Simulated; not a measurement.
# BeMeBr (CH₃BeBr): geometry optimisation

The task: find the minimum of BeMeBr (CH₃BeBr) nearest to the start.

Method: RHF/def2-SVP; program: unnamed code.

2 further runs of the same task are left out: 2 set aside as unsound or not needed.

**1. Starting geometry**

6 atoms, charge 0, spin multiplicity 1.

Atoms are counted from 1 here; the program's logs count them from 0.

Bond lengths: Be1–C2 1.671 Å, Be1–Br6 1.974 Å, C2–H3 1.112 Å, C2–H4 1.112 Å, C2–H5 1.112 Å. Angles: C2–Be1–Br6 179.7°, Be1–C2–H3 112.2°, Be1–C2–H4 111.9°, Be1–C2–H5 111.9°, H3–C2–H4 106.8°, H3–C2–H5 106.8°, H4–C2–H5 106.8°.

Coordinates:

```xyz
6
CH3BeBr
Be   -0.0078    0.0059   -0.9936
C     0.0028   -0.0004    0.6778
H    -0.4463    0.9231    1.1039
H     1.0347   -0.0744    1.0856
H    -0.5696   -0.8583    1.0937
Br   -0.0137    0.0041   -2.9674
```

**2. Relaxation**

input.yaml

```yaml
crystal:
  periodic: [false, false, false]
  atoms:
    - { symbol: Be, position_ang: [-0.007848, 0.005946, -0.9936] }
    - { symbol: C, position_ang: [0.002818, -0.000444, 0.677768] }
    - { symbol: H, position_ang: [-0.446316, 0.923144, 1.103948] }
    - { symbol: H, position_ang: [1.034731, -0.074442, 1.085642] }
    - { symbol: H, position_ang: [-0.56962, -0.858341, 1.0937] }
    - { symbol: Br, position_ang: [-0.013746, 0.004138, -2.967449] }
basis:
  gaussian: { orbitals: def2-SVP }
hamiltonian:
  xc: hf
output:
  forces: true
relax:
  f_tol: 0.003
  max_steps: 120
```

Run with:

```
$ dft run input.yaml --threads 1 --pin off --max-ram 2560MiB --backend cpu --events-out ev --progress --plain --runs-dir out
```

The program printed:

```text
Warning: RAYON_NUM_THREADS=1 ignored (pool sized by the plan → 1); use --threads N
The last accepted step is kept in <dir> (removed where the run ends without a failure and the disk answers)
Engine: dft, aarch64-unknown-linux-gnu
Functional definition: HF
  exchange = exact_x
  correlation = 0
783 factors; integrals over basis functions are off by at most 3.4e-4 eV
mean field evaluation 1: about -71466.0226 eV, gradient 2.2e1 eV
mean field evaluation 2: about -71466.1041 eV, gradient 2.2e1 eV
mean field evaluation 4: about -71467.6055 eV, gradient 1.9e0 eV
mean field evaluation 8: about -71467.6235 eV, gradient 8.7e-2 eV
mean field -71467.62351923 eV, -2626.3867218364 hartree, gradient 1.2e-5 eV, S^2 0.000000; 0 other end points of the search recorded, 0 dependent functions left out
the calculation of the forces begins
reference -71467.62351923 eV, -2626.3867218364 hartree; 24, 24 occupied and 46, 46 virtual orbitals, 783 factors
relax step   1: F+E_penalty+E_count = -71467.62351923 eV  Δ(F+E_penalty+E_count) = +0.000e0 eV  max|allowed force component| = 8.874e-1 eV/Å  Δτ_max = 0.0000 Å  (32 SCF iters, accepted)
these checks for a lower state are left out or cut short: starts, cluster_reference, orbital_swaps, neighbouring_geometries, increment
783 factors; integrals over basis functions are off by at most 3.2e-4 eV
mean field evaluation 16: about -71467.6392 eV, gradient 1.3e-3 eV
mean field -71467.63922409 eV, -2626.3872989796 hartree, gradient 1.5e-5 eV, S^2 0.000000; 0 other end points of the search recorded, 0 dependent functions left out
the calculation of the forces begins
reference -71467.63922409 eV, -2626.3872989796 hartree; 24, 24 occupied and 46, 46 virtual orbitals, 783 factors
relax step   2: F+E_penalty+E_count = -71467.63922409 eV  Δ(F+E_penalty+E_count) = -1.570e-2 eV  max|allowed force component| = 2.953e-1 eV/Å  Δτ_max = 0.0122 Å  (29 SCF iters, accepted)
these checks for a lower state are left out or cut short: starts, cluster_reference, orbital_swaps, neighbouring_geometries, increment
783 factors; integrals over basis functions are off by at most 3.1e-4 eV
mean field -71467.64052006 eV, -2626.3873466055 hartree, gradient 1.5e-5 eV, S^2 0.000000; 0 other end points of the search recorded, 0 dependent functions left out
the calculation of the forces begins
reference -71467.64052006 eV, -2626.3873466055 hartree; 24, 24 occupied and 46, 46 virtual orbitals, 783 factors
relax step   3: F+E_penalty+E_count = -71467.64052006 eV  Δ(F+E_penalty+E_count) = -1.296e-3 eV  max|allowed force component| = 1.351e-2 eV/Å  Δτ_max = 0.0052 Å  (29 SCF iters, accepted)
these checks for a lower state are left out or cut short: starts, cluster_reference, orbital_swaps, neighbouring_geometries, increment
783 factors; integrals over basis functions are off by at most 3.1e-4 eV
mean field evaluation 32: about -71467.6405 eV, gradient 1.2e-5 eV
mean field -71467.64052979 eV, -2626.3873469630 hartree, gradient 1.5e-5 eV, S^2 0.000000; 0 other end points of the search recorded, 0 dependent functions left out
the calculation of the forces begins
reference -71467.64052979 eV, -2626.3873469630 hartree; 24, 24 occupied and 46, 46 virtual orbitals, 783 factors
relax step   4: F+E_penalty+E_count = -71467.64052979 eV  Δ(F+E_penalty+E_count) = -9.729e-6 eV  max|allowed force component| = 1.056e-3 eV/Å  Δτ_max = 0.0009 Å  (29 SCF iters, accepted)
783 factors; integrals over basis functions are off by at most 3.1e-4 eV
mean field -71467.64052979 eV, -2626.3873469630 hartree, gradient 1.5e-5 eV, S^2 0.000000; 1 other end points of the search recorded, 0 dependent functions left out
the calculation of the forces begins
reference -71467.64052979 eV, -2626.3873469630 hartree; 24, 24 occupied and 46, 46 virtual orbitals, 783 factors
Total energy: -71467.64052979 eV, -2626.3873469630 hartree
Atom 0 at    -0.005881     0.003178    -0.996705 Å, force     0.000564    -0.000800    -0.000101 eV/Å
Atom 1 at     0.003576    -0.001489     0.690465 Å, force     0.000558    -0.000785     0.000450 eV/Å
Atom 2 at    -0.440695     0.911466     1.101796 Å, force    -0.000556     0.001056    -0.000597 eV/Å
Atom 3 at     1.021162    -0.073122     1.089890 Å, force     0.000250     0.000145     0.000030 eV/Å
Atom 4 at    -0.562426    -0.846873     1.096795 Å, force    -0.000388    -0.000224    -0.000076 eV/Å
Atom 5 at    -0.015717     0.006840    -2.982232 Å, force    -0.000428     0.000608     0.000294 eV/Å
Dipole moment:     0.001218    -0.000288     0.277735 e Å
```

Run time: 9.7 s. Hardware: 1 thread of Arm Neoverse N1, shared host; peak memory 0.12 GiB.

Step by step:

```tsv
step	energy from step 1 (eV)	largest force component (eV/Å)
1	0.0000	0.8874
2	-0.0157	0.2953
3	-0.0170	0.0135
4	-0.0170	0.0011
```

Close pairs (by a distance rule), those that changed most:

```tsv
bond	before (Å)	after (Å)	change (Å)
C2–H5	1.112	1.096	-0.017
C2–H4	1.112	1.096	-0.017
C2–H3	1.112	1.095	-0.016
Be1–C2	1.671	1.687	+0.016
Be1–Br6	1.974	1.986	+0.012
```

**3. Summary of results**

| quantity | value |
| --- | --- |
| energy gained | 0.0170 eV |
| root mean square move | 0.013 Å |
| dipole moment | 1.33 D |

In words: Bond lengths: Be1–C2 1.687 Å, Be1–Br6 1.986 Å, C2–H3 1.095 Å, C2–H4 1.096 Å, C2–H5 1.096 Å. Angles: C2–Be1–Br6 179.9°, Be1–C2–H3 111.8°, Be1–C2–H4 111.7°, Be1–C2–H5 111.7°, H3–C2–H4 107.1°, H3–C2–H5 107.1°, H4–C2–H5 107.1°. No frequencies were computed here.
